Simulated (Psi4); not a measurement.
# B2PLYP/def2-SVP (core potential, density fitting for correlation) run of CHI3 (SMILES IC(I)I)

Aim: the vertical ionisation energy of CHI3 at B2PLYP/def2-SVP (core potential, density fitting for correlation), from 2 runs. 

The results are computed with Psi4 1.11.

2 further runs of the same task are left out: 2 set aside as unsound or not needed.

## 1. The structure to begin with

CHI3 has 5 atoms, charge 0, and is taken as a singlet. SMILES: `IC(I)I`. Geometry: relaxed at PBE0-D4/def2-TZVP.

Bond lengths: I1–C2 2.129 Å, C2–I3 2.129 Å, C2–I4 2.129 Å, C2–H5 1.083 Å. Angles: I1–C2–I3 112.7°, I1–C2–I4 112.7°, I3–C2–I4 112.7°, I1–C2–H5 106.0°, I3–C2–H5 106.0°, I4–C2–H5 106.0°.

## 2. The energy at B2PLYP/def2-SVP (core potential, density fitting for correlation)

input.json

```json
{
 "schema_name": "qcschema_input",
 "schema_version": 1,
 "molecule": {
  "schema_name": "qcschema_molecule",
  "schema_version": 2,
  "symbols": ["I", "C", "I", "I", "H"],
  "geometry": [-1.30428897, 2.60362686, 2.68344889, 0.11772994, 0.15148045, -0.17166272, 2.93716352, -2.36510563, 1.20832868, -2.80458034, -1.74599356, -2.18327618, 1.05393805, 1.35599188, -1.53683867],
  "molecular_charge": 0,
  "molecular_multiplicity": 1,
  "fix_symmetry": "c1"
 },
 "driver": "energy",
 "model": {
  "method": "b2plyp",
  "basis": "def2-SVP"
 },
 "keywords": {
  "reference": "rks",
  "puream": true,
  "e_convergence": 1e-09,
  "d_convergence": 1e-08,
  "scf_type": "pk",
  "dft_radial_points": 99,
  "dft_spherical_points": 590,
  "num_frozen_docc": 13
 }
}
```

Started as:

```sh
$ psi4 --qcschema input.json -n 1 --memory 2200MB
```

stdout:

```text
[...]
    !!!  WARNING: ECP capability is in beta. Please check occupations closely.  !!!
[...]
  Running in c1 symmetry.
[...]
  Nuclear repulsion =  409.762913720683116
[...]
  Multiplicity = 1
[...]
  Nalpha       = 41
  Nbeta        = 41
[...]
    Number of basis functions: 97
[...]
   @RKS iter   1:  -930.45387119530528   -8.77496e+00   6.35734e-03 ADIIS/DIIS
[...]
   @RKS iter  11:  -930.69159649793119   -1.08002e-11   9.56271e-09 DIIS
[...]
    Orbital Energies [Eh]
    ---------------------
    Doubly Occupied:
       1A    -10.758678     2A     -7.230693     3A     -7.230692
       4A     -7.230691     5A     -5.188617     6A     -5.188617
       7A     -5.188614     8A     -5.172372     9A     -5.172369
      10A     -5.172369    11A     -5.172336    12A     -5.172336
      13A     -5.172333    14A     -2.090761    15A     -2.090531
      16A     -2.090530    17A     -2.084906    18A     -2.084906
      19A     -2.084833    20A     -2.084789    21A     -2.084779
      22A     -2.084778    23A     -2.070010    24A     -2.070007
      25A     -2.070006    26A     -2.069998    27A     -2.069997
      28A     -2.069993    29A     -0.913642    30A     -0.792051
      31A     -0.792049    32A     -0.688173    33A     -0.513732
      34A     -0.450327    35A     -0.450325    36A     -0.335904
[...]
  @RKS Final Energy:  -930.69159649793119
   => Energetics <=
    Nuclear Repulsion Energy =            409.7629137206831160
    One-Electron Energy =               -2422.8247420910779510
    Two-Electron Energy =                1117.1994030097948780
    DFT Exchange-Correlation Energy =     -34.8291711373312864
    Empirical Dispersion Energy =           0.0000000000000000
    VV10 Nonlocal Energy =                  0.0000000000000000
    Total Energy =                       -930.6915964979311866
[...]
 Multipole Moments:
 ------------------------------------------------------------------------------------
     Multipole            Electronic (a.u.)      Nuclear  (a.u.)        Total (a.u.)
 ------------------------------------------------------------------------------------
 L = 1.  Multiply by 2.5417464519 to convert [e a0] to [Debye]
 Dipole X            :         -2.8089911            2.9207425            0.1117514
 Dipole Y            :         -3.6140302            3.7577919            0.1437618
 Dipole Z            :          4.0959409           -4.2588626           -0.1629217
 Magnitude           :                                                    0.2443344
[...]
```

The result, in JSON:

```text
{
 "driver": "energy",
 "model": {
  "method": "b2plyp",
  "basis": "def2-SVP"
 },
 "success": true,
 "return_result": -930.8608895979193,
 "properties": {
  "calcinfo_nbasis": 97,
  "calcinfo_nmo": 97,
  "calcinfo_nalpha": 41,
  "calcinfo_nbeta": 41,
  "calcinfo_natom": 5,
  "nuclear_repulsion_energy": 409.7629137206831,
  "return_energy": -930.8608895979193,
  "scf_one_electron_energy": -2422.824742091078,
  "scf_two_electron_energy": 1117.1994030097949,
  "scf_xc_energy": -34.829171137331286,
  "scf_dipole_moment": [0.11175137197590779, 0.14376178229487158, -0.16292174807507642],
  "scf_total_energy": -930.6915964979312,
  "scf_iterations": 11
 }
}
```

Run time: 13 s. Hardware: 1 thread of Intel Xeon Platinum 8375C at 2.90GHz (Ice Lake), shared host; peak memory 0.96 GiB.

## 3. The doublet cation

calc.in

```
memory 2200 mb

molecule {
  1 2
  I
  C 1 2.129031
  I 2 2.129028 1 112.67587
  I 2 2.129035 3 112.67511 1 -128.8588
  H 2 1.083333 3 106.03859 4 -115.56958
  units angstrom
  symmetry c1
  no_reorient
  no_com
}

set {
  basis                def2-SVP
  reference            uks
  puream               true
  e_convergence        1e-09
  d_convergence        1e-08
  scf_type             pk
  dft_radial_points    99
  dft_spherical_points 590
  num_frozen_docc      13
  maxiter              100
}

energy('b2plyp')
print_variables()
```

Started as:

```sh
$ psi4 calc.in calc.out -n 1
```

calc.out:

```text
[...]
    !!!  WARNING: ECP capability is in beta. Please check occupations closely.  !!!
[...]
  Running in c1 symmetry.
[...]
  Nuclear repulsion =  409.762952546906149
[...]
  Multiplicity = 2
[...]
  Nalpha       = 41
  Nbeta        = 40
[...]
    Number of basis functions: 97
[...]
   @UKS iter   1:  -930.20954739107071   -8.53231e+00   5.18736e-03 ADIIS/DIIS
[...]
   @UKS iter  25:  -930.35826756729682   -1.89857e-11   6.22155e-09 DIIS
[...]
   @S^2 Observed:                7.554974902E-01
[...]
    Orbital Energies [Eh]
    ---------------------
    Alpha Occupied:
       1A    -10.945688     2A     -7.441380     3A     -7.441375
       4A     -7.441368     5A     -5.396464     6A     -5.396459
       7A     -5.396452     8A     -5.389176     9A     -5.389170
      10A     -5.389162    11A     -5.379282    12A     -5.379277
      13A     -5.379271    14A     -2.300125    15A     -2.299930
      16A     -2.299923    17A     -2.298103    18A     -2.298096
      19A     -2.297989    20A     -2.290133    21A     -2.290085
      22A     -2.290079    23A     -2.282432    24A     -2.282426
      25A     -2.282414    26A     -2.281260    27A     -2.281228
      28A     -2.281221    29A     -1.111166    30A     -0.999361
      31A     -0.999356    32A     -0.883275    33A     -0.702730
      34A     -0.646114    35A     -0.646114    36A     -0.540709
[...]
  @UKS Final Energy:  -930.35826756729682
   => Energetics <=
    Nuclear Repulsion Energy =            409.7629525469061491
    One-Electron Energy =               -2406.1021174124716708
    Two-Electron Energy =                1100.6600418929010630
    DFT Exchange-Correlation Energy =     -34.6791445946323975
    Empirical Dispersion Energy =           0.0000000000000000
    VV10 Nonlocal Energy =                  0.0000000000000000
    Total Energy =                       -930.3582675672969344
[...]
 Multipole Moments:
 ------------------------------------------------------------------------------------
     Multipole            Electronic (a.u.)      Nuclear  (a.u.)        Total (a.u.)
 ------------------------------------------------------------------------------------
 L = 1.  Multiply by 2.5417464519 to convert [e a0] to [Debye]
 Dipole X            :          5.3031023           -5.5368901           -0.2337878
 Dipole Y            :         -2.5376818            2.6494869            0.1118051
 Dipole Z            :         -1.6896663            1.7642870            0.0746207
 Magnitude           :                                                    0.2696764
[...]
```

Wall time 31 s (1 thread of Intel Xeon Platinum 8375C at 2.90GHz (Ice Lake), shared host); peak memory 0.97 GiB.

## 4. Summary of results

At B2PLYP/def2-SVP (core potential, density fitting for correlation), 13 core orbitals frozen:

```
                                                                quantity          value
                                              singlet CHI3: total energy  -930.86089 Eh
                         singlet CHI3: HOMO energy (SCF part's orbitals)       -8.03 eV
                         singlet CHI3: LUMO energy (SCF part's orbitals)       -1.30 eV
                       singlet CHI3: HOMO–LUMO gap (SCF part's orbitals)        6.73 eV
                                            doublet cation: total energy  -930.53107 Eh
doublet cation: HOMO energy (SCF part's orbitals) (highest over α and β)      -13.10 eV
 doublet cation: LUMO energy (SCF part's orbitals) (lowest over α and β)      -10.11 eV
                                                    doublet cation: ⟨S²⟩          0.755
                      vertical ionisation energy (to the doublet cation)       8.975 eV
```

In words: Removing an electron at fixed nuclei costs 8.97 eV (207 kcal/mol). The negative HOMO energy of the first species, 8.03 eV, lies 0.95 eV below that difference.
